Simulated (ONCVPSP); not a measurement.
# Gd, ONCV: a sweep of the radius of the d waves, part 2 of 3

Aim: generate and test one potential in full, then change the radius of the d waves and see what happens to hardness, ghosts and transferability.

ONCVPSP 4.0.1; first potential LDA (Perdew-Wang 92), scalar-relativistic. The steps go on from the part before.

### 5 Changed: radius of the d waves (bohr) = 2.04

File Gd.dat:

```
# ATOM AND REFERENCE CONFIGURATION
# atsym  z   nc   nv     iexc    psfile
  Gd 64.00    9    5  -001012      upf
#
#   n    l    f
    1    0    2.00
    2    0    2.00
    2    1    6.00
    3    0    2.00
    3    1    6.00
    3    2   10.00
    4    0    2.00
    4    1    6.00
    4    2   10.00
    4    3    7.00
    5    0    2.00
    5    1    6.00
    5    2    1.50
    6    0    1.50
#
# PSEUDOPOTENTIAL AND OPTIMIZATION
# lmax
    3
#
#   l,   rc,      ep,       ncon, nbas, qcut
    0    2.10    0.00    4    8    7.50
    1    2.35    0.00    4    7    7.20
    2    2.04    0.00    4    9    4.50
    3    0.70    0.00    3    7   17.00
#
# LOCAL POTENTIAL
# lloc, lpopt,  rc(5),   dvloc0
    4    5    0.60    0.00
#
# VANDERBILT-KLEINMAN-BYLANDER PROJECTORs
# l, nproj, debl
    0    2    3.70
    1    3    2.70
    2    3    2.30
    3    3    1.90
#
# MODEL CORE CHARGE
# icmod, fcfact, rcfact
    0    0.00    0.00
#
# LOG DERIVATIVE ANALYSIS
# epsh1, epsh2, depsh
   -3.00    5.00    0.02
#
# OUTPUT GRID
# rlmax, drl
    6.00    0.01
#
# TEST CONFIGURATIONS
# ncnf
    4
# nvcnf
#   n    l    f
    5
    4    3    7.00
    5    0    2.00
    5    1    6.00
    5    2    1.00
    6    0    2.00
#
    5
    4    3    7.00
    5    0    2.00
    5    1    6.00
    5    2    1.00
    6    0    1.00
#
    5
    4    3    7.00
    5    0    2.00
    5    1    6.00
    5    2    1.00
    6    0    0.00
#
    5
    4    3    7.00
    5    0    2.00
    5    1    6.00
    5    2    0.00
    6    0    2.00
#
```

Launch:

```sh
$ oncvpsp.x < Gd.dat > Gd.out
```

Output in Gd.out (without the consistency checks and plot data):

```text
ONCVPSP  (Optimized Norm-Conservinng Vanderbilt PSeudopotential)
scalar-relativistic version 4.0.1

[... all-electron levels as in step 2 ...]

Begin loop to  construct optimized pseudo wave functions
and semi-local pseudopoentials for all angular momenta

Calculating optimized projector #   1

 for l=   0

    Fraction of norm inside rc  0.942223
    Optimizing pswf for qcut=   7.49 a_B^-1,  ecut=  28.08 Ha
    Residual kinetic energy error=  1.88D-08 Ha

    Energy error per electron        Cutoff
         Ha          eV             Ha
         0.01000     0.27211       11.93
         0.00100     0.02721       15.77
         0.00010     0.00272       18.94
         0.00001     0.00027       21.63

Calculating optimized projector #   2

 for l=   0

    Fraction of norm inside rc  0.054795
    Optimizing pswf for qcut=   7.49 a_B^-1,  ecut=  28.08 Ha
    Residual kinetic energy error=  5.03D-09 Ha

    Energy error per electron        Cutoff
         Ha          eV             Ha
         0.01000     0.27211        8.80
         0.00100     0.02721       13.73
         0.00010     0.00272       17.67
         0.00001     0.00027       20.89

   Wellstate for l =  1  n =  7
     eigenvalue =   1.7211
     asymptotic potential =   2.2211
     half-point radius =  3.8658

   Wellstate for l =  1  n =  9
     eigenvalue =   4.4211
     asymptotic potential =   4.9211
     half-point radius =  4.3723

Calculating optimized projector #   1

 for l=   1

    Fraction of norm inside rc  0.911053
    Optimizing pswf for qcut=   7.20 a_B^-1,  ecut=  25.95 Ha
    Residual kinetic energy error=  2.54D-08 Ha

    Energy error per electron        Cutoff
         Ha          eV             Ha
         0.01000     0.27211        5.27
         0.00100     0.02721       11.61
         0.00010     0.00272       16.14
         0.00001     0.00027       19.32

Calculating optimized projector #   2

 for l=   1

    Fraction of norm inside rc  0.214493
    Optimizing pswf for qcut=   7.20 a_B^-1,  ecut=  25.95 Ha
    Residual kinetic energy error=  2.27D-08 Ha

    Energy error per electron        Cutoff
         Ha          eV             Ha
         0.01000     0.27211        5.91
         0.00100     0.02721       15.05
         0.00010     0.00272       18.52
         0.00001     0.00027       21.14

Calculating optimized projector #   3

 for l=   1

    Fraction of norm inside rc  0.107260
    Optimizing pswf for qcut=   7.20 a_B^-1,  ecut=  25.95 Ha
    Residual kinetic energy error=  7.97D-07 Ha

    Energy error per electron        Cutoff
         Ha          eV             Ha
         0.01000     0.27211       11.64
         0.00100     0.02721       18.13
         0.00010     0.00272       21.43
         0.00001     0.00027       23.69

   Wellstate for l =  2  n =  7
     eigenvalue =   2.2172
     asymptotic potential =   2.7172
     half-point radius =  4.0195

   Wellstate for l =  2  n =  8
     eigenvalue =   4.5172
     asymptotic potential =   5.0172
     half-point radius =  3.7557

Calculating optimized projector #   1

 for l=   2

    Fraction of norm inside rc  0.302225
    Optimizing pswf for qcut=   4.49 a_B^-1,  ecut=  10.08 Ha
    Residual kinetic energy error=  9.98D-05 Ha

    Energy error per electron        Cutoff
         Ha          eV             Ha
         0.01000     0.27211        5.83
         0.00100     0.02721        8.10
         0.00010     0.00272       10.08
         0.00001     0.00027       20.42

Calculating optimized projector #   2

 for l=   2

    Fraction of norm inside rc  0.124039
    Optimizing pswf for qcut=   4.49 a_B^-1,  ecut=  10.08 Ha
    Residual kinetic energy error=  1.19D-03 Ha

    Energy error per electron        Cutoff
         Ha          eV             Ha
         0.01000     0.27211        7.79
         0.00100     0.02721       10.32
         0.00010     0.00272       15.75
         0.00001     0.00027       26.24

Calculating optimized projector #   3

 for l=   2

    Fraction of norm inside rc  0.126577
    Optimizing pswf for qcut=   4.49 a_B^-1,  ecut=  10.08 Ha
    Residual kinetic energy error=  3.83D-03 Ha

    Energy error per electron        Cutoff
         Ha          eV             Ha
         0.01000     0.27211        9.42
         0.00100     0.02721       11.00
         0.00010     0.00272       14.20
         0.00001     0.00027       37.84

   Wellstate for l =  3  n =  5
     eigenvalue =   1.6011
     asymptotic potential =   2.1011
     half-point radius =  2.6142

   Wellstate for l =  3  n =  6
     eigenvalue =   3.5011
     asymptotic potential =   4.0011
     half-point radius =  2.6851

Calculating optimized projector #   1

 for l=   3

    Fraction of norm inside rc  0.450223
    Optimizing pswf for qcut=  16.97 a_B^-1,  ecut= 144.06 Ha
    Residual kinetic energy error=  8.77D-03 Ha

    Energy error per electron        Cutoff
         Ha          eV             Ha
         0.01000     0.27211      142.25
         0.00100     0.02721      436.36

Calculating optimized projector #   2

 for l=   3

    Fraction of norm inside rc  0.069074
    Optimizing pswf for qcut=  16.97 a_B^-1,  ecut= 144.06 Ha
    Residual kinetic energy error=  2.13D-03 Ha

    Energy error per electron        Cutoff
         Ha          eV             Ha
         0.01000     0.27211      127.20
         0.00100     0.02721      154.61
         0.00010     0.00272      457.96
         0.00001     0.00027      963.14

Calculating optimized projector #   3

 for l=   3

    Fraction of norm inside rc  0.046330
    Optimizing pswf for qcut=  16.97 a_B^-1,  ecut= 144.06 Ha
    Residual kinetic energy error=  2.66D-03 Ha

    Energy error per electron        Cutoff
         Ha          eV             Ha
         0.01000     0.27211      128.76
         0.00100     0.02721      156.74
         0.00010     0.00272      355.06
         0.00001     0.00027      755.10

Construct Vanderbilt / Kleinmman-Bylander projectors

B matrix Hermiticity error, ll=   0
   1   2    1.3824E-04

  Orthonormal projector coefficients  2.0869E+01  3.9028E+00

B matrix Hermiticity error, ll=   1
   1   2   -2.9241E-04
   1   3   -4.1346E-04
   2   3   -2.0028E-04

  Orthonormal projector coefficients  2.4103E+01  2.5371E+00  3.8494E-01

B matrix Hermiticity error, ll=   2
   1   2   -1.4521E-04
   1   3    2.1503E-04
   2   3    1.6592E-04

  Orthonormal projector coefficients  1.4259E+01  1.5503E+00  1.8195E-01

B matrix Hermiticity error, ll=   3
   1   2    4.8428E-04
   1   3   -8.4646E-04
   2   3    1.8049E-04

  Orthonormal projector coefficients -4.1262E+02 -2.9038E+01 -1.1358E+01

Pseudoatom total energy -110.698862

Diagnostic tests using Vanderbilt-Kleinman-Bylander pseudopotentials
  1 or more projectors used as specified by nproj input data

   l    rcore       rmatch      e in        delta e   norm test  slope test

   0   2.1016952   2.1655072  -1.8041240   0.0000003   1.0001280   1.0001224
   0   2.1016952   2.1655072  -0.1482801   0.0000016   1.0000283   1.0000246

   1   2.3546771   2.4261702  -0.9788532  -0.0000000   1.0001005   1.0001029
   1   2.3546771   2.4261702   1.7211468   0.0000240   1.0001748   1.0001748
   1   2.3546771   2.4261702   4.4211468   0.0000178   1.0003607   1.0003607

   2   2.0520022   2.1143054  -0.0827945   0.0000025   1.0000408   1.0000755
   2   2.0520022   2.1143054   2.2172055   0.0000123   1.0002433   1.0002433
   2   2.0520022   2.1143054   4.5172055   0.0001277   1.0002678   1.0002678

   3   0.7032978   0.7246515  -0.2989440  -0.0072218   1.0049463   0.9924627
run_diag: lschvkbbe ERROR   2   4   3  60  1.60105601E+00  1.39095041E+00
   3   0.7032978   0.7246515   1.6010560  -0.2101056   4.4514459   5.0197729
   3   0.7032978   0.7246515   3.5010560   0.0003441   1.0011242   1.0011242

 Testing for bound ghosts
   n   l    E NL Schr. Eq   E Basis Diag.   E Cutoff

       0                      -37.414200     59.86  WARNING - GHOST(-)
   1   0       -1.804124       -1.804092     59.86
   2   0       -0.148278       -0.111641     59.86

       1                      -10.770624     54.85  WARNING - GHOST(-)
   2   1       -0.978853       -0.978832     54.85

   3   2       -0.082792       -0.068771    131.34

   4   3       -0.306166       -0.225465    783.92

 Testing for highly-localized positive-energy ghosts
       l    <radius>/rc     E Basis Diag.   E Cutoff

       0        0.274236        2.181303     59.86  WARNING - GHOST(+)

       2        0.208144        3.039021    131.34  WARNING - GHOST(+)

       3        0.508785        3.218347    783.92  WARNING - GHOST(+)

Test configuration 0

   n   l     f        eae           eps        diff
   1   0  2.0000-1839.55544882
   2   0  2.0000 -303.75236889
   2   1  6.0000 -270.41852938
   3   0  2.0000  -67.29877472
   3   1  6.0000  -56.97267631
   3   2 10.0000  -43.31173793
   4   0  2.0000  -13.51361144
   4   1  6.0000  -10.10751601
   4   2 10.0000   -5.39504655
   4   3  7.0000   -0.29894399   -0.30616581   -7.22D-03
   5   0  2.0000   -1.80412396   -1.80412370    2.64D-07
   5   1  6.0000   -0.97885322   -0.97885327   -4.88D-08
   5   2  1.5000   -0.08279454   -0.08279205    2.49D-06
   6   0  1.5000   -0.14828008   -0.14827847    1.61D-06

    Total energies and differences
      AE_ref= -1.12635351D+04  AE_tst= -1.12635351D+04  dif=  0.00D+00
      PS_ref= -1.10698862D+02  PS_tst= -1.10698862D+02  dif=  1.10D-11
      PSP excitation error= -1.10D-11

Test configuration 1

   n   l     f        eae           eps        diff
   1   0  2.0000-1839.58252182
   2   0  2.0000 -303.78076381
   2   1  6.0000 -270.44687651
   3   0  2.0000  -67.32651584
   3   1  6.0000  -57.00042474
   3   2 10.0000  -43.33965182
   4   0  2.0000  -13.54158112
   4   1  6.0000  -10.13558318
   4   2 10.0000   -5.42331933
   4   3  7.0000   -0.32718721   -0.33041159   -3.22D-03
   5   0  2.0000   -1.83279026   -1.83259306    1.97D-04
   5   1  6.0000   -1.00566899   -1.00578052   -1.12D-04
   5   2  1.0000   -0.09886336   -0.09909104   -2.28D-04
   6   0  2.0000   -0.15689338   -0.15686712    2.63D-05

    Total energies and differences
      AE_ref= -1.12635351D+04  AE_tst= -1.12635660D+04  dif= -3.09D-02
      PS_ref= -1.10698862D+02  PS_tst= -1.10729450D+02  dif= -3.06D-02
      PSP excitation error= -3.15D-04

Test configuration 2

   n   l     f        eae           eps        diff
   1   0  2.0000-1839.82009663
   2   0  2.0000 -304.01721131
   2   1  6.0000 -270.68339737
   3   0  2.0000  -67.56258686
   3   1  6.0000  -57.23650401
   3   2 10.0000  -43.57572353
   4   0  2.0000  -13.77776827
   4   1  6.0000  -10.37180183
   4   2 10.0000   -5.65954852
   4   3  7.0000   -0.56322899   -0.56760163   -4.37D-03
   5   0  2.0000   -2.06898949   -2.06892027    6.92D-05
   5   1  6.0000   -1.24118815   -1.24133489   -1.47D-04
   5   2  1.0000   -0.31765592   -0.31788270   -2.27D-04
   6   0  1.0000   -0.35074742   -0.35073012    1.73D-05

    Total energies and differences
      AE_ref= -1.12635351D+04  AE_tst= -1.12633143D+04  dif=  2.21D-01
      PS_ref= -1.10698862D+02  PS_tst= -1.10477356D+02  dif=  2.22D-01
      PSP excitation error= -6.80D-04

Test configuration 3

   n   l     f        eae           eps        diff
   1   0  2.0000-1840.09721170
   2   0  2.0000 -304.29259313
   2   1  6.0000 -270.95890160
   3   0  2.0000  -67.83707025
   3   1  6.0000  -57.51100440
   3   2 10.0000  -43.85025930
   4   0  2.0000  -14.05243533
   4   1  6.0000  -10.64653880
   4   2 10.0000   -5.93433578
   4   3  7.0000   -0.83755099   -0.84311442   -5.56D-03
   5   0  2.0000   -2.34336610   -2.34345931   -9.32D-05
   5   1  6.0000   -1.51360739   -1.51381731   -2.10D-04
   5   2  1.0000   -0.56611276   -0.56632825   -2.15D-04

    Total energies and differences
      AE_ref= -1.12635351D+04  AE_tst= -1.12628597D+04  dif=  6.75D-01
      PS_ref= -1.10698862D+02  PS_tst= -1.10022679D+02  dif=  6.76D-01
      PSP excitation error= -7.44D-04

Test configuration 4

psatom: WARNING lschvkbb convergence error n,l,iter=   4   3  72
ea(ii),et,emin,emax -6.507830E-01 -7.158613E-01 -7.158613E-01 -7.158613E-01
run_config: WARNING for fully non-local PS atom, stg. 1
 WARNING no output for configuration 5
```

Wall time 12 s (1 thread, shared host).

1 test gave no usable energy difference (4f7 5s2 5p6 5d0 6s2).

The tests as a table, with energies relative to 4f7 5s2 5p6 5d1.5 6s1.5.

| valence configuration | charge | ΔE all-electron (eV) | error AE − PS (meV) |
| --- | --- | --- | --- |
| 4f7 5s2 5p6 5d1 6s2 | 0 | -0.841 | -8.6 |
| 4f7 5s2 5p6 5d1 6s1 | +1 | 6.009 | -19 |
| 4f7 5s2 5p6 5d1 6s0 | +2 | 18.380 | -20 |


(Continued in part 3 of 3.)
